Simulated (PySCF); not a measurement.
# C₆CoN₆ (-2): ligand-field states, part 2 of 3

PySCF 2.14.0. Atoms count from 0.

## 5. Ligand-field states: state-averaged CASSCF (bond length × 0.98) in water

Job settings and geometry (Å):

```
{"job": {"kind": "lf", "basis": {"metal": "x2c-TZVPall", "ligand": "x2c-SVPall"}, "nevpt": true, "solvent": "water", "reuse": true}, "charge": -2, "metal": "Co", "open_shell": "d5"}
Co     0.000000     0.000000     0.000000
C      0.000000     0.000000     1.891400
N      0.000000     0.000000     3.056400
C      0.000000     0.000000    -1.891400
N      0.000000     0.000000    -3.056400
C      1.891400     0.000000     0.000000
N      3.056400     0.000000     0.000000
C     -1.891400     0.000000     0.000000
N     -3.056400     0.000000     0.000000
C      0.000000     1.891400     0.000000
N      0.000000     3.056400     0.000000
C     -0.000000    -1.891400     0.000000
N     -0.000000    -3.056400     0.000000
```

Level: state-averaged CASSCF of the metal d shell, SC-NEVPT2 on the averaged canonical orbitals, state-interaction spin-orbit coupling.

The log of the run:

```text
basis functions 216, electrons 107, active (5e, 5o)
start from the orbitals of the previous structure
stage 1: DIIS on the effective Fock matrix, level shift 0.30
cycle   1  E = -1939.9373481797  dE = -1.940e+03  max|g| = 6.691e+00
cycle   2  E = -1944.1322661306  dE = -4.195e+00  max|g| = 4.190e-01
cycle   3  E = -1944.4222479089  dE = -2.900e-01  max|g| = 6.384e-01
cycle   4  E = -1945.1114082926  dE = -6.892e-01  max|g| = 2.513e-01
cycle   5  E = -1945.1741908892  dE = -6.278e-02  max|g| = 3.607e-01
cycle   6  E = -1945.1971641396  dE = -2.297e-02  max|g| = 2.757e-01
cycle   7  E = -1945.1690132863  dE =  2.815e-02  max|g| = 3.391e-01
cycle   8  E = -1945.2732894255  dE = -1.043e-01  max|g| = 1.479e-01
cycle   9  E = -1945.1970273628  dE =  7.626e-02  max|g| = 2.458e-01
cycle  10  E = -1945.1039263773  dE =  9.310e-02  max|g| = 1.425e-01
cycle  11  E = -1945.0393065283  dE =  6.462e-02  max|g| = 1.937e-01
cycle  12  E = -1944.9964488035  dE =  4.286e-02  max|g| = 2.492e-01
cycle  13  E = -1944.9250849844  dE =  7.136e-02  max|g| = 3.505e-01
cycle  14  E = -1944.9369712898  dE = -1.189e-02  max|g| = 3.265e-01
cycle  15  E = -1944.9849700579  dE = -4.800e-02  max|g| = 2.669e-01
stage 2: quasi-Newton rotations from the point of smallest gradient
cycle  17  E = -1945.2662210838  dE = -1.623e-01  max|g| = 1.007e-01
cycle  19  E = -1945.2946317646  dE = -2.841e-02  max|g| = 6.238e-02
cycle  20  E = -1945.2953015849  dE = -6.698e-04  max|g| = 8.138e-02
cycle  23  E = -1945.3024753698  dE = -7.174e-03  max|g| = 3.937e-02
cycle  24  E = -1945.3055794461  dE = -3.104e-03  max|g| = 2.982e-02
cycle  25  E = -1945.3060837356  dE = -5.043e-04  max|g| = 1.010e-02
cycle  26  E = -1945.3062189885  dE = -1.353e-04  max|g| = 3.749e-03
cycle  27  E = -1945.3062315428  dE = -1.255e-05  max|g| = 4.389e-04
cycle  28  E = -1945.3062325770  dE = -1.034e-06  max|g| = 1.880e-04
cycle  29  E = -1945.3062326539  dE = -7.694e-08  max|g| = 5.219e-05
cycle  30  E = -1945.3062326625  dE = -8.567e-09  max|g| = 1.332e-05
cycle  31  E = -1945.3062326629  dE = -4.454e-10  max|g| = 2.360e-06
converged average energy = -1945.3062326629

 mult deg   label        CASSCF/cm-1   NEVPT2/cm-1
   2   3   2T2g                0.0           0.0
   4   3   4T1g             4400.7       54537.3
   4   3   4T2g            10964.3       59764.9
   2   3   2T1g            14605.6       64315.5
   2   1   2A2g            19349.1       68603.5
   2   3   2T2g            21336.2       70361.2
   2   3   2T2g            27752.4       72726.3
   2   2   2Eg             24440.7       72997.2
   2   3   2T1g            29114.5       77685.0
   2   1   2A1g            34716.5       82532.9
   6   1   6A1g             9285.5       88676.5
   2   2   2Eg             42255.6       99943.4
   4   1   4A1g            30407.9      106079.0
   4   2   4Eg             32552.0      106444.1
   4   1   4A2g            44633.1      113421.7
   2   1   2A1g            41648.3      114704.0
   4   3   4T2g            41288.5      116655.5
   4   2   4Eg             41871.2      116884.7
   2   3   2T2g            49441.3      122757.4
   2   2   2Eg             52629.0      123601.0
   2   3   2T1g            55586.6      126888.4
   2   3   2T2g            55225.6      127303.9
   2   3   2T1g            56789.6      127505.7
   2   1   2A2g            56774.1      127623.0
   2   1   2A1g            58853.4      127973.3
   2   2   2Eg             63092.9      128266.9
   4   3   4T1g            56495.1      128795.9
   2   2   2Eg             71085.0      131623.4
   2   3   2T1g            69223.1      138727.5
   2   3   2T2g            71704.8      139664.0
   2   3   2T1g            83270.9      147669.0
   2   3   2T2g            88797.8      151009.2
   4   3   4T1g            85973.0      164724.9
   4   3   4T2g            92598.8      168154.1
   2   3   2T1g            96501.0      171156.0
   2   3   2T2g           105226.3      176578.2
   2   1   2A2g           100702.3      177812.8
   2   3   2T2g           109192.7      178718.5
   2   2   2Eg            106880.3      180781.5
   2   3   2T1g           117356.6      184062.0
   2   1   2A1g           117677.7      186013.2
   2   3   2T2g           165725.0      196628.9
   2   2   2Eg            138179.6      197542.3

spin-orbit levels / cm-1
      0.00  x2  2T2g 1.00
    933.00  x4  2T2g 1.00
  55021.77  x4  4T1g 1.00
  55049.98  x2  4T1g 1.00
  55222.27  x4  4T1g 1.00
  55338.92  x2  4T1g 1.00
  60300.78  x2  4T2g 1.00
  60318.10  x4  4T2g 1.00
  60449.70  x4  4T2g 1.00
  60529.88  x2  4T2g 1.00
  64810.60  x4  2T1g 1.00
  65174.63  x2  2T1g 1.00
  69232.61  x2  2A2g 0.99
  70840.98  x2  2T2g 0.99
  71081.19  x4  2T2g 1.00
  73164.93  x4  2T2g 0.99
  73639.54  x4  2Eg 1.00
  73727.65  x2  2T2g 1.00
  78297.32  x4  2T1g 1.00
  78370.11  x2  2T1g 1.00
```

Run time: 35 s. Hardware: 1 thread of Arm Neoverse V1, shared host; peak memory 0.61 GiB.

Warnings kept with the result: an active orbital is not mainly the metal shell.

An active orbital is only 66 % metal, under the run's own bar for a metal shell, so levels, ζ, ground spin and magnetism of this run may not be those of the metal's shell and are not read here.

## 6. Ligand-field states: state-averaged CASSCF (bond length × 1.02) in water

Job settings and geometry (Å):

```
{"job": {"kind": "lf", "basis": {"metal": "x2c-TZVPall", "ligand": "x2c-SVPall"}, "nevpt": true, "solvent": "water", "reuse": true}, "charge": -2, "metal": "Co", "open_shell": "d5"}
Co     0.000000     0.000000     0.000000
C      0.000000     0.000000     1.968600
N      0.000000     0.000000     3.133600
C      0.000000     0.000000    -1.968600
N      0.000000     0.000000    -3.133600
C      1.968600     0.000000     0.000000
N      3.133600     0.000000     0.000000
C     -1.968600     0.000000     0.000000
N     -3.133600     0.000000     0.000000
C      0.000000     1.968600     0.000000
N      0.000000     3.133600     0.000000
C     -0.000000    -1.968600     0.000000
N     -0.000000    -3.133600     0.000000
```

With the program's defaults for keys left out, this is: state-averaged CASSCF of the metal d shell, SC-NEVPT2 on the averaged canonical orbitals, state-interaction spin-orbit coupling.

The log of the run:

```text
basis functions 216, electrons 107, active (5e, 5o)
start from the orbitals of the previous structure
stage 1: DIIS on the effective Fock matrix, level shift 0.30
cycle   1  E = -1938.7315345659  dE = -1.939e+03  max|g| = 7.084e+00
cycle   2  E = -1944.2631315398  dE = -5.532e+00  max|g| = 4.304e-01
cycle   3  E = -1945.0313759380  dE = -7.682e-01  max|g| = 3.396e-01
cycle   4  E = -1945.2486239985  dE = -2.172e-01  max|g| = 3.892e-01
cycle   5  E = -1945.0529324888  dE =  1.957e-01  max|g| = 5.582e-01
cycle   6  E = -1944.9985238925  dE =  5.441e-02  max|g| = 6.127e-01
cycle   7  E = -1944.9365977003  dE =  6.193e-02  max|g| = 6.625e-01
cycle   8  E = -1944.9684791827  dE = -3.188e-02  max|g| = 6.382e-01
cycle   9  E = -1945.0628812309  dE = -9.440e-02  max|g| = 5.564e-01
cycle  10  E = -1944.8394651723  dE =  2.234e-01  max|g| = 7.717e-01
cycle  11  E = -1945.0733839681  dE = -2.339e-01  max|g| = 5.423e-01
cycle  12  E = -1945.3119301554  dE = -2.385e-01  max|g| = 9.542e-02
cycle  13  E = -1945.3197431323  dE = -7.813e-03  max|g| = 1.944e-01
cycle  14  E = -1945.0114784217  dE =  3.083e-01  max|g| = 4.119e-01
cycle  15  E = -1944.9047865217  dE =  1.067e-01  max|g| = 5.049e-01
stage 2: quasi-Newton rotations from the point of smallest gradient
cycle  17  E = -1945.3437281905  dE = -3.180e-02  max|g| = 1.058e-01
cycle  19  E = -1945.3571546529  dE = -1.343e-02  max|g| = 3.577e-02
cycle  20  E = -1945.3604499562  dE = -3.295e-03  max|g| = 1.211e-02
cycle  21  E = -1945.3607562089  dE = -3.063e-04  max|g| = 5.191e-03
cycle  22  E = -1945.3608134196  dE = -5.721e-05  max|g| = 3.357e-03
cycle  23  E = -1945.3608296049  dE = -1.619e-05  max|g| = 5.771e-04
cycle  24  E = -1945.3608305262  dE = -9.213e-07  max|g| = 1.350e-04
cycle  25  E = -1945.3608306000  dE = -7.385e-08  max|g| = 2.910e-05
cycle  26  E = -1945.3608306044  dE = -4.331e-09  max|g| = 5.290e-06
converged average energy = -1945.3608306044

 mult deg   label        CASSCF/cm-1   NEVPT2/cm-1
   2   3   2T2g                0.0           0.0
   4   3   4T1g            -3552.5       49917.4
   4   3   4T2g             2924.5       55386.6
   2   3   2T1g             6758.4       59926.8
   2   1   2A2g            11839.7       64471.6
   2   3   2T2g            13665.8       66155.9
   2   3   2T2g            20401.7       66463.6
   2   2   2Eg             16864.1       69189.8
   2   3   2T1g            21138.0       74008.6
   6   1   6A1g            -5443.8       79597.7
   2   1   2A1g            25783.0       92452.9
   2   1   2A1g            28421.7       92778.7
   4   1   4A1g            15913.0       96962.2
   4   2   4Eg             17923.4       97174.2
   2   2   2Eg             31459.9       98861.8
   4   1   4A2g            29881.4      103941.6
   4   3   4T2g            27415.8      108206.8
   4   2   4Eg             27928.3      108561.6
   2   3   2T2g            35580.3      114200.1
   2   2   2Eg             39161.9      114700.7
   2   3   2T1g            41795.2      118505.9
   2   3   2T2g            41553.8      118675.2
   2   1   2A1g            45212.6      118778.6
   2   3   2T1g            42865.5      118901.5
   2   1   2A2g            42905.0      119037.7
   2   2   2Eg             59420.8      120370.0
   2   2   2Eg             50254.4      120550.6
   4   3   4T1g            42956.5      120992.6
   2   3   2T1g            55930.6      130587.8
   2   3   2T2g            58066.5      131632.1
   2   3   2T2g           146022.3      133893.0
   2   3   2T1g            68966.9      139613.9
   2   3   2T2g            74964.4      142686.1
   4   3   4T1g            67828.9      151062.5
   4   3   4T2g            74356.6      154081.3
   2   3   2T1g            78726.9      156666.3
   2   3   2T2g            87609.3      161656.8
   2   1   2A2g            82949.5      164604.2
   2   3   2T2g            91701.8      164710.8
   2   2   2Eg             89274.5      167312.5
   2   3   2T1g           100389.6      170076.0
   2   1   2A1g           100004.7      171695.5
   2   2   2Eg            121502.8      183516.9

spin-orbit levels / cm-1
      0.00  x2  2T2g 1.00
    937.44  x4  2T2g 1.00
  50405.81  x4  4T1g 1.00
  50433.25  x2  4T1g 1.00
  50605.23  x4  4T1g 1.00
  50721.31  x2  4T1g 1.00
  55935.23  x2  4T2g 1.00
  55952.66  x4  4T2g 1.00
  56065.87  x4  4T2g 1.00
  56137.83  x2  4T2g 1.00
  60425.59  x4  2T1g 1.00
  60790.12  x2  2T1g 1.00
  65104.51  x2  2A2g 0.99
  66592.51  x2  2T2g 0.94 2T2g 0.05
  66792.23  x4  2T2g 0.55 2T2g 0.44
  67007.49  x4  2T2g 0.55 2T2g 0.44
  67492.61  x2  2T2g 0.95 2T2g 0.05
  69834.23  x4  2Eg 1.00
  74606.26  x4  2T1g 1.00
  74729.02  x2  2T1g 1.00
```

Run time: 33 s. Hardware: 1 thread of Arm Neoverse V1, shared host; peak memory 0.61 GiB.

Warnings kept with the result: an active orbital is not mainly the metal shell.

An active orbital is only 65 % metal, under the run's own bar for a metal shell, so levels, ζ, ground spin and magnetism of this run may not be those of the metal's shell and are not read here.

## 7. Ligand-field states: state-averaged CASSCF (bond length × 1.05) in water

Job settings and geometry (Å):

```
{"job": {"kind": "lf", "basis": {"metal": "x2c-TZVPall", "ligand": "x2c-SVPall"}, "nevpt": true, "solvent": "water", "reuse": true}, "charge": -2, "metal": "Co", "open_shell": "d5"}
Co     0.000000     0.000000     0.000000
C      0.000000     0.000000     2.026500
N      0.000000     0.000000     3.191500
C      0.000000     0.000000    -2.026500
N      0.000000     0.000000    -3.191500
C      2.026500     0.000000     0.000000
N      3.191500     0.000000     0.000000
C     -2.026500     0.000000     0.000000
N     -3.191500     0.000000     0.000000
C      0.000000     2.026500     0.000000
N      0.000000     3.191500     0.000000
C     -0.000000    -2.026500     0.000000
N     -0.000000    -3.191500     0.000000
```

Method: state-averaged CASSCF of the metal d shell, SC-NEVPT2 on the averaged canonical orbitals, state-interaction spin-orbit coupling.

The log of the run:

```text
basis functions 216, electrons 107, active (5e, 5o)
start from the orbitals of the previous structure
stage 1: DIIS on the effective Fock matrix, level shift 0.30
cycle   1  E = -1942.2908108744  dE = -1.942e+03  max|g| = 4.375e+00
cycle   2  E = -1944.5109447274  dE = -2.220e+00  max|g| = 4.054e-01
cycle   3  E = -1945.1188404245  dE = -6.079e-01  max|g| = 6.082e-01
cycle   4  E = -1944.6529295977  dE =  4.659e-01  max|g| = 2.423e-01
cycle   5  E = -1944.3481728388  dE =  3.048e-01  max|g| = 7.393e-01
cycle   6  E = -1944.6029486501  dE = -2.548e-01  max|g| = 5.798e-01
cycle   7  E = -1941.8165814991  dE =  2.786e+00  max|g| = 1.711e+00
cycle   8  E = -1940.8323002372  dE =  9.843e-01  max|g| = 1.939e+00
cycle   9  E = -1940.6080830044  dE =  2.242e-01  max|g| = 2.073e+00
cycle  10  E = -1940.7560537899  dE = -1.480e-01  max|g| = 2.049e+00
cycle  11  E = -1941.0562110291  dE = -3.002e-01  max|g| = 1.968e+00
cycle  12  E = -1941.2471933873  dE = -1.910e-01  max|g| = 1.919e+00
cycle  13  E = -1941.1161478382  dE =  1.310e-01  max|g| = 1.956e+00
cycle  14  E = -1941.2454879877  dE = -1.293e-01  max|g| = 1.911e+00
cycle  15  E = -1940.9927642017  dE =  2.527e-01  max|g| = 1.985e+00
stage 2: quasi-Newton rotations from the point of smallest gradient
cycle  17  E = -1944.6960132602  dE = -4.308e-02  max|g| = 3.443e-01
cycle  18  E = -1944.8169933033  dE = -1.210e-01  max|g| = 1.267e-01
cycle  20  E = -1944.9928727218  dE = -1.759e-01  max|g| = 2.877e-01
cycle  21  E = -1945.1796560452  dE = -1.868e-01  max|g| = 2.906e-01
cycle  23  E = -1945.3098068719  dE = -1.302e-01  max|g| = 1.175e-01
cycle  24  E = -1945.3646338626  dE = -5.483e-02  max|g| = 9.192e-02
cycle  26  E = -1945.3711525802  dE = -6.519e-03  max|g| = 1.188e-01
cycle  27  E = -1945.3791138882  dE = -7.961e-03  max|g| = 3.132e-02
cycle  28  E = -1945.3809359367  dE = -1.822e-03  max|g| = 5.630e-03
cycle  29  E = -1945.3809980284  dE = -6.209e-05  max|g| = 2.815e-03
cycle  30  E = -1945.3810164165  dE = -1.839e-05  max|g| = 1.367e-03
cycle  31  E = -1945.3810197855  dE = -3.369e-06  max|g| = 2.566e-04
cycle  32  E = -1945.3810201713  dE = -3.858e-07  max|g| = 7.705e-05
cycle  33  E = -1945.3810201812  dE = -9.865e-09  max|g| = 1.577e-05
cycle  34  E = -1945.3810201818  dE = -6.396e-10  max|g| = 2.975e-06
converged average energy = -1945.3810201818

 mult deg   label        CASSCF/cm-1   NEVPT2/cm-1
   2   3   2T2g                0.0           0.0
   2   3   2T2g          -134078.8      301091.1
   4   3   4T1g          -142793.2      345524.4
   4   3   4T2g          -136437.2      351193.8
   2   3   2T1g          -132510.7      355607.4
   2   3   2T2g          -118303.9      357998.5
   2   1   2A2g          -127168.4      360404.2
   2   3   2T2g          -125461.7      361790.6
   2   2   2Eg           -122259.9      365508.0
   2   3   2T1g          -118322.0      370319.3
   6   1   6A1g          -149059.9      372833.9
   2   1   2A1g          -111928.6      377499.7
   4   1   4A1g          -127750.0      389914.1
   4   2   4Eg           -125802.5      390029.6
   2   2   2Eg           -110330.3      396171.5
   4   1   4A2g          -114004.8      396559.7
   2   1   2A1g          -116970.3      397379.3
   4   3   4T2g          -115754.6      401627.6
   4   2   4Eg           -115322.1      402128.5
   2   3   2T2g          -107621.9      407446.1
   2   2   2Eg           -103811.4      407822.6
   2   1   2A1g           -97824.4      411019.1
   2   3   2T2g          -101575.8      411660.7
   2   2   2Eg            -81797.1      411706.7
   2   3   2T1g          -101391.8      411934.0
   2   3   2T1g          -100446.8      412090.0
   2   1   2A2g          -100362.2      412203.8
   2   2   2Eg            -92538.1      414546.5
   4   3   4T1g          -100060.0      414854.1
   2   3   2T1g           -86975.8      423925.9
   2   3   2T2g           -85101.0      425117.1
   2   3   2T1g           -74853.0      432936.9
   2   3   2T2g           -68408.3      435599.9
   4   3   4T1g           -77794.7      441085.9
   4   3   4T2g           -71394.1      443625.1
   2   3   2T1g           -66659.8      445905.9
   2   3   2T2g           -57849.7      450215.9
   2   3   2T2g           -53534.9      454324.4
   2   1   2A2g           -62468.0      454875.1
   2   2   2Eg            -56087.6      457268.4
   2   3   2T1g           -44638.5      459469.5
   2   1   2A1g           -45488.8      460739.9
   2   2   2Eg            -23385.7      472486.5

spin-orbit levels / cm-1
      0.00  x4  2T2g 1.00
    595.57  x2  2T2g 1.00
 300685.11  x2  2T2g 1.00
 301568.21  x4  2T2g 1.00
 345572.60  x4  4T1g 1.00
 345598.54  x2  4T1g 1.00
 345770.29  x4  4T1g 1.00
 345884.68  x2  4T1g 1.00
 351310.27  x2  4T2g 1.00
 351327.35  x4  4T2g 1.00
 351419.99  x4  4T2g 1.00
 351485.48  x2  4T2g 1.00
 355666.57  x4  2T1g 1.00
 356026.92  x2  2T1g 1.00
 358028.88  x4  2T2g 1.00
 358471.76  x2  2T2g 0.99
 360603.32  x2  2A2g 0.99
 361837.58  x2  2T2g 0.99
 362095.17  x4  2T2g 1.00
 365709.92  x4  2Eg 1.00
```

Wall time 37 s (1 thread of Arm Neoverse V1, shared host); peak memory 0.61 GiB.

Warnings kept with the result: an active orbital is not mainly the metal shell.

An active orbital is only 64 % metal, under the run's own bar for a metal shell, so levels, ζ, ground spin and magnetism of this run may not be those of the metal's shell and are not read here.

(Part 2 of 3 ends here.)
